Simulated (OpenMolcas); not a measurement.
# [CuN4H14O]2+ ([Cu(H2O)(NH3)4]2+): a chain of runs

We compute a series of 10 runs (ROHF/ANO-RCC-MB, CASSCF(15,8)/ANO-RCC-VDZ, CASPT2[IPEA 0](15,8)/ANO-RCC-VDZ, PC-NEVPT2(15,8)/ANO-RCC-VDZ, MC-PDFT[tOPBE](15,8)/ANO-RCC-VDZ, SC-NEVPT2(15,8)/ANO-RCC-VDZ, CASPT2[IPEA 0.15](15,8)/ANO-RCC-VDZ) of [CuN4H14O]2+ ([Cu(H2O)(NH3)4]2+). 

The calculation is run with OpenMolcas 26.06.

### Step 1. The system as given

The species is [CuN4H14O]2+ (20 atoms), meant as a doublet with charge +2. As SMILES, `[NH3]->[Cu+2](<-[NH3])(<-[NH3])(<-[NH3])<-[OH2]`. The shape comes from GFN2-xTB, which is rough for such elements, and wasn't checked as a minimum. This is one conformer, not always the lowest.

Some bond lengths: Cu1–O2 2.231 Å, Cu1–N5 2.061 Å, Cu1–N9 2.047 Å, Cu1–N13 2.060 Å, Cu1–N17 2.046 Å, O2–H3 0.962 Å, O2–H4 0.962 Å, N5–H6 1.015 Å, N5–H7 1.014 Å, N5–H8 1.015 Å, N9–H10 1.015 Å, N9–H11 1.015 Å, N9–H12 1.015 Å, N13–H14 1.015 Å, N13–H15 1.015 Å, N13–H16 1.015 Å. Some angles: O2–Cu1–N5 95.8°, O2–Cu1–N9 101.3°, O2–Cu1–N13 101.6°, O2–Cu1–N17 87.4°, N5–Cu1–N9 89.9°, N5–Cu1–N13 162.5°, N5–Cu1–N17 88.8°, N9–Cu1–N13 89.1°, N9–Cu1–N17 171.3°, N13–Cu1–N17 89.6°.

### Step 2. A single-point energy at ROHF/ANO-RCC-MB (DKH2) (run 1)

mol.xyz reads:

```xyz
20

Cu    -0.011780     0.014270    -0.172420
O      0.084950    -0.188550     2.046950
H     -0.719080    -0.102330     2.567980
H      0.791020     0.242920     2.536780
N      2.026840    -0.013880    -0.472460
H      2.420470    -0.910610    -0.206620
H      2.502320     0.698420     0.071360
H      2.232060     0.144260    -1.453930
N     -0.011320     2.049580    -0.388560
H     -0.365480     2.293490    -1.308190
H      0.916130     2.451860    -0.299860
H     -0.603650     2.487490     0.309740
N     -2.045230     0.012120    -0.499230
H     -2.511470    -0.641120     0.121620
H     -2.229680    -0.271410    -1.456480
H     -2.466330     0.924490    -0.358350
N     -0.010150    -2.029180    -0.265510
H     -0.937600    -2.428970    -0.360790
H      0.378180    -2.352310     0.615870
H      0.559800    -2.380540    -1.027900
```

step1.input reads:

```
&gateway
coord = mol.xyz
basis = ANO-RCC-MB
group = NoSym
&seward
&scf
uhf
charge = 2
spin = 2
prorbitals = 0
&rasscf
fileorb = $Project.UnaOrb
spin = 2
nactel = 1 0 0
inactive = 38
ras2 = 1
outorbitals = Canonical
orblisting = Nothing
```

Started as:

```sh
export MOLCAS_MEM=1860
pymolcas step1.input > step1.log
```

Output:

```text
--- Start Module: gateway ---
[...]
--- Stop Module: gateway /rc=_RC_ALL_IS_WELL_ ---
[...]
      Basis functions           57
[...]
--- Start Module: scf ---
[...]
       Convergence after  20 Iterations
[...]
::    Total SCF energy                              -1953.3172097531
[...]
      Total spin, S                                     0.5005321115
[...]
--- Stop Module: scf /rc=_RC_ALL_IS_WELL_ ---
[...]
--- Start Module: rasscf ---
[...]
      Number of active orbitals                  1
[...]
      Spin quantum number                      0.5
[...]
      Active orbitals                            1
[...]
      Number of CSFs                             1
[...]
      Number of root(s) required                 1
[...]
      Convergence after 10 iterations
[...]
      printout of CI-coefficients larger than  0.05 for root  1
      energy=   -1953.316937
      conf/sym  1     Coeff  Weight
             1  u   1.00000 1.00000
      Natural orbitals and occupation numbers for root  1
      sym 1:   1.000000
      ************************************************************************************************************************
      *                                                    Final results                                                     *
[...]
::    RASSCF root number  1 Total energy:  -1953.31693718
[...]
      Total electronic charge=   77.000000
      Total            charge=    2.000000
[...]
      Dipole Moment (debye):
      Origin of the operator (angstrom)=    0.0002   -0.0114   -0.0076
                   X= -2.5418E-01               Y=  1.1811E+00               Z= -1.7841E-01           Total=  1.2213E+00
      Center of Charge (angstrom)
[...]
--- Stop Module: rasscf /rc=_RC_ALL_IS_WELL_ ---
[...]
```

It took 18 s on 1 thread of Arm Neoverse V1, shared host; peak memory 0.41 GiB.

### Step 3. The vertical excitations at CASSCF(15,8)/ANO-RCC-VDZ (DKH2, RICD fitting, 8 states averaged) (run 2)

mol.xyz is that of step 2.

step2.inp reads:

```
&GATEWAY
  Coord=mol.xyz
  Basis=ANO-RCC-MB
  Group=NoSym

&SEWARD

&RASSCF
  FileOrb=$CurrDir/step1.RasOrb
  Alter=5
  1 20 32
  1 21 33
  1 22 34
  1 23 37
  1 25 38
  Spin=2
  Nactel=15 0 0
  Inactive=31
  Ras2=8
  CIRoot=8 8 1
  OrbListing=Nothing
>>> COPY $Project.RunFile RUNFIL1
>>> COPY $Project.RasOrb INPORB

&GATEWAY
  Coord=mol.xyz
  Basis=ANO-RCC-VDZ
  Group=NoSym
  RICD

&SEWARD
>>> COPY $Project.RunFile RUNFIL2

&EXPBAS

&RASSCF
  FileOrb=$Project.ExpOrb
  Spin=2
  Nactel=15 0 0
  Inactive=31
  Ras2=8
  CIRoot=8 8 1
  OrbListing=Nothing
  OrbAppear=Compact
```

Started as:

```sh
export MOLCAS_MEM=1860
pymolcas step2.inp > step2.log
```

Output:

```text
--- Start Module: gateway ---
[...]
--- Stop Module: gateway /rc=_RC_ALL_IS_WELL_ ---
[...]
      Basis functions           57
[...]
      Number of active orbitals                  8
[...]
      Spin quantum number                      0.5
[...]
      Active orbitals                            8
[...]
      Number of CSFs                             8
[...]
      Number of root(s) required                 8
[...]
      Convergence after 59 iterations
[...]
      printout of CI-coefficients larger than  0.05 for root  1
      energy=   -1953.312348
      conf/sym  11111111     Coeff  Weight
             1  2222222u   0.96847 0.93794
             3  22222u22   0.19919 0.03967
             5  222u2222   0.14614 0.02136
[...]
      Natural orbitals and occupation numbers for root  1
      sym 1:   2.000000   2.000000   2.000000   2.000000   2.000000   2.000000   2.000000   1.000000
      Natural orbitals and occupation numbers for root  2
      sym 1:   2.000000   2.000000   2.000000   2.000000   2.000000   1.000000   2.000000   2.000000
      Natural orbitals and occupation numbers for root  3
      sym 1:   1.000000   2.000000   2.000000   2.000000   2.000000   2.000000   2.000000   2.000000
[...]
::    RASSCF root number  1 Total energy:  -1953.31234835
::    RASSCF root number  2 Total energy:  -1953.26034158
[...]
      Basis functions          100
[...]
--- Start Module: expbas ---
[...]
      Convergence after 17 iterations
[...]
      Natural orbitals and occupation numbers for root  5
      sym 1:   2.000000   2.000000   1.000000   2.000000   2.000000   2.000000   2.000000   2.000000
      Natural orbitals and occupation numbers for root  6
      sym 1:   2.000000   2.000000   2.000000   1.000000   2.000000   2.000000   2.000000   2.000000
      Natural orbitals and occupation numbers for root  7
      sym 1:   2.000000   2.000000   2.000000   2.000000   1.000000   2.000000   2.000000   2.000000
      Natural orbitals and occupation numbers for root  8
      sym 1:   2.000000   2.000000   2.000000   2.000000   1.000000   2.000000   2.000000   2.000000
      ************************************************************************************************************************
      *                                                    Final results                                                     *
[...]
::    RASSCF root number  5 Total energy:  -1953.59815860
::    RASSCF root number  6 Total energy:  -1953.26863629
::    RASSCF root number  7 Total energy:  -1953.25816243
::    RASSCF root number  8 Total energy:  -1953.25632925
[...]
      Total electronic charge=   77.000000
      Total            charge=    2.000000
[...]
```

Wall time 41 s (1 thread of Arm Neoverse V1, shared host); peak memory 0.41 GiB.

The roots found:

```
excited state  energy (eV)
            1        1.320
            2        1.336
            3        1.549
            4        1.561
            5       10.527
            6       10.812
            7       10.862
```

Runs 3 to 5 aren't shown in full; the table further down has their settings and results.

### Step 4. The vertical excitations at MC-PDFT[tOPBE](15,8)/ANO-RCC-VDZ (DKH2, RICD fitting, 8 states averaged) (run 6)

mol.xyz is that of step 3.

step6.inp reads:

```
* CuH14N4O MC-PDFT

&GATEWAY
  Coord
  mol.xyz
  Basis
  ANO-RCC-VDZ
  Group
  NoSym
  RICD

&SEWARD

&RASSCF
  FileOrb
  $CurrDir/step2.RasOrb
  Spin
  2
  Nactel
  15 0 0
  Inactive
  31
  Ras2
  8
  CIRoot
  8 8 1
  OrbListing
  Nothing
  OrbAppear
  Compact

&MCPDFT
  KSDFT
  T:OPBE
```

Started as:

```sh
export MOLCAS_MEM=1860
pymolcas step6.inp > step6.log
```

Output:

```text
--- Start Module: gateway ---
[...]
--- Stop Module: gateway /rc=_RC_ALL_IS_WELL_ ---
[...]
      Basis functions          100
[...]
--- Start Module: rasscf ---
[...]
      Number of active orbitals                  8
[...]
      Spin quantum number                      0.5
[...]
      Active orbitals                            8
[...]
      Number of CSFs                             8
[...]
      Number of root(s) required                 8
[...]
      Convergence after  4 iterations
[...]
      printout of CI-coefficients larger than  0.05 for root  1
      energy=   -1953.655513
      conf/sym  11111111     Coeff  Weight
             1  2222222u   0.47259 0.22334
             3  22222u22   0.07413 0.00550
             5  222u2222   0.68103 0.46381
             7  2u222222  -0.55183 0.30451
[...]
      Natural orbitals and occupation numbers for root  1
      sym 1:   2.000000   2.000000   2.000000   1.000000   2.000000   2.000000   2.000000   2.000000
      Natural orbitals and occupation numbers for root  2
      sym 1:   2.000000   2.000000   2.000000   2.000000   2.000000   1.000000   2.000000   2.000000
      Natural orbitals and occupation numbers for root  3
      sym 1:   1.000000   2.000000   2.000000   2.000000   2.000000   2.000000   2.000000   2.000000
[...]
      Natural orbitals and occupation numbers for root  5
      sym 1:   2.000000   2.000000   1.000000   2.000000   2.000000   2.000000   2.000000   2.000000
      Natural orbitals and occupation numbers for root  6
      sym 1:   2.000000   2.000000   2.000000   1.000000   2.000000   2.000000   2.000000   2.000000
      Natural orbitals and occupation numbers for root  7
      sym 1:   2.000000   2.000000   2.000000   2.000000   2.000000   2.000000   1.000000   2.000000
      Natural orbitals and occupation numbers for root  8
      sym 1:   2.000000   2.000000   2.000000   2.000000   1.000000   2.000000   2.000000   2.000000
      ************************************************************************************************************************
      *                                                    Final results                                                     *
[...]
::    RASSCF root number  1 Total energy:  -1953.65551256
::    RASSCF root number  2 Total energy:  -1953.60699556
[...]
      Total electronic charge=   77.000000
      Total            charge=    2.000000
[...]
--- Start Module: mcpdft ---
[...]
::    MCPDFT root number  5 Total energy:  -1957.24672160
::    MCPDFT root number  6 Total energy:  -1957.04372547
::    MCPDFT root number  7 Total energy:  -1957.05321913
::    MCPDFT root number  8 Total energy:  -1957.05400720
[...]
```

Wall time 40 s (1 thread of Arm Neoverse V1, shared host); peak memory 0.16 GiB.

The roots found:

```
excited state  energy (eV)
            1        2.005
            2        2.233
            3        2.416
            4        2.427
            5        7.950
            6        7.692
            7        7.671
```

Runs 7 to 9 aren't shown in full; the table further down has their settings and results.

### Step 5. The vertical excitations at CASPT2[IPEA 0.15](15,8)/ANO-RCC-VDZ (DKH2, RICD fitting, ipea shift 0.15 Eh, pt2 variant RMS, real shift 0.3 Eh, 8 states averaged) (run 10)

mol.xyz is that of step 4.

step10.input reads:

```
>>> EXPORT MOLCAS_PRINT=2
&GATEWAY
Coord=mol.xyz
Basis=ANO-RCC-VDZ
Group=NoSym
RICD
&SEWARD
&RASSCF
FileOrb=$CurrDir/step2.RasOrb
Spin=2
Nactel=15 0 0
Inactive=31
Ras2=8
CIRoot=8 8 1
LevShft=1
OrbListing=Nothing
OrbAppear=Compact
&CASPT2
RMultistate=all
IPEA=0.15
Shift=0.3
```

Started as:

```sh
export MOLCAS_MEM=1860
pymolcas step10.input > step10.log
```

Output:

```text
--- Start Module: gateway ---
[...]
      Basis functions          100
[...]
--- Start Module: rasscf ---
[...]
      Number of active orbitals                  8
[...]
      Spin quantum number                      0.5
[...]
      Active orbitals                            8
[...]
      Number of CSFs                             8
[...]
      Number of root(s) required                 8
[...]
      Convergence after  4 iterations
[...]
      printout of CI-coefficients larger than  0.05 for root  1
      energy=   -1953.655512
      conf/sym  11111111     Coeff  Weight
             1  2222222u   0.99456 0.98914
             3  22222u22   0.09130 0.00834
[...]
      Natural orbitals and occupation numbers for root  1
      sym 1:   2.000000   2.000000   2.000000   2.000000   2.000000   2.000000   2.000000   1.000000
      Natural orbitals and occupation numbers for root  2
      sym 1:   2.000000   2.000000   2.000000   2.000000   2.000000   1.000000   2.000000   2.000000
      Natural orbitals and occupation numbers for root  3
      sym 1:   1.000000   2.000000   2.000000   2.000000   2.000000   2.000000   2.000000   2.000000
[...]
      Natural orbitals and occupation numbers for root  5
      sym 1:   2.000000   2.000000   1.000000   2.000000   2.000000   2.000000   2.000000   2.000000
      Natural orbitals and occupation numbers for root  6
      sym 1:   2.000000   2.000000   2.000000   1.000000   2.000000   2.000000   2.000000   2.000000
      Natural orbitals and occupation numbers for root  7
      sym 1:   2.000000   2.000000   2.000000   2.000000   1.000000   2.000000   2.000000   2.000000
      Natural orbitals and occupation numbers for root  8
      sym 1:   2.000000   2.000000   2.000000   1.000000   2.000000   2.000000   2.000000   2.000000
      ************************************************************************************************************************
      *                                                    Final results                                                     *
[...]
::    RASSCF root number  1 Total energy:  -1953.65551237
::    RASSCF root number  2 Total energy:  -1953.60699536
[...]
      Dipole Moment (debye):
      Origin of the operator (angstrom)=    0.0002   -0.0114   -0.0076
                   X= -3.7027E+00               Y=  2.5564E+00               Z= -1.0943E+00           Total=  4.6306E+00
      Center of Charge (angstrom)
[...]
::    RMS-CASPT2 Root  5     Total energy:  -1954.60900905
::    RMS-CASPT2 Root  6     Total energy:  -1954.44500869
::    RMS-CASPT2 Root  7     Total energy:  -1954.43528610
::    RMS-CASPT2 Root  8     Total energy:  -1954.43264566
[...]
```

It took 53 s on 1 thread of Arm Neoverse V1, shared host; peak memory 0.16 GiB.

The roots found:

```
excited state  energy (eV)
            1        2.645
            2        2.793
            3        3.026
            4        3.112
            5        7.574
            6        7.839
            7        7.911
```

### Step 6. Overview of the runs

```
run                                                                                                                                level  integral approximation       task   energy (Eh)  wall time
  1                                                                                                               ROHF/ANO-RCC-MB (DKH2)                    none     energy  -1953.316937       18 s
  2                                                                     CASSCF(15,8)/ANO-RCC-VDZ (DKH2, RICD fitting, 8 states averaged)                    RICD    excited  -1953.655513       41 s
  3                                                   CASSCF(15,8)/ANO-RCC-VDZ (DKH2, RICD fitting, multiplet size 2, 8 states averaged)                    RICD  magnetism  -1953.655513       14 s
  4         CASPT2[IPEA 0](15,8)/ANO-RCC-VDZ (DKH2, RICD fitting, ipea shift 0 Eh, multiplet size 2, pt2 variant XMS, 8 states averaged)                    RICD  magnetism  -1954.733530       43 s
  5                                        PC-NEVPT2(15,8)/ANO-RCC-VDZ (DKH2, RICD fitting, pt2 variant QD-PC-NEVPT2, 8 states averaged)                    RICD    excited  -1954.683111       41 s
  6                                                             MC-PDFT[tOPBE](15,8)/ANO-RCC-VDZ (DKH2, RICD fitting, 8 states averaged)                    RICD    excited  -1957.335901       40 s
  7                                               CASPT2[IPEA 0](15,8)/ANO-RCC-VDZ (DKH2, RICD fitting, ipea shift 0 Eh, pt2 variant SS)                    RICD     energy  -1954.674676       14 s
  8                                                              SC-NEVPT2(15,8)/ANO-RCC-VDZ (DKH2, RICD fitting, pt2 variant SC-NEVPT2)                    RICD     energy  -1954.635565       13 s
  9    CASPT2[IPEA 0](15,8)/ANO-RCC-VDZ (DKH2, RICD fitting, casscf thresholds set, ipea shift 0 Eh, pt2 variant XMS, real shift 0.2 Eh)                    RICD    excited  -1954.735332       43 s
 10  CASPT2[IPEA 0.15](15,8)/ANO-RCC-VDZ (DKH2, RICD fitting, ipea shift 0.15 Eh, pt2 variant RMS, real shift 0.3 Eh, 8 states averaged)                    RICD    excited  -1954.723363       53 s
```

### Step 7. What came out

| quantity | value |
| --- | --- |
| run 10, CASPT2[IPEA 0.15](15,8)/ANO-RCC-VDZ: energy of the lowest of 8 roots | -1954.72336 Eh |
| run 10, CASPT2[IPEA 0.15](15,8)/ANO-RCC-VDZ: lowest excitation energy within this active space | 2.64 eV |

**Reading.** In run 1 the basis is minimal, so the values are rough. All runs together took 5.3 min, the longest 53 s.
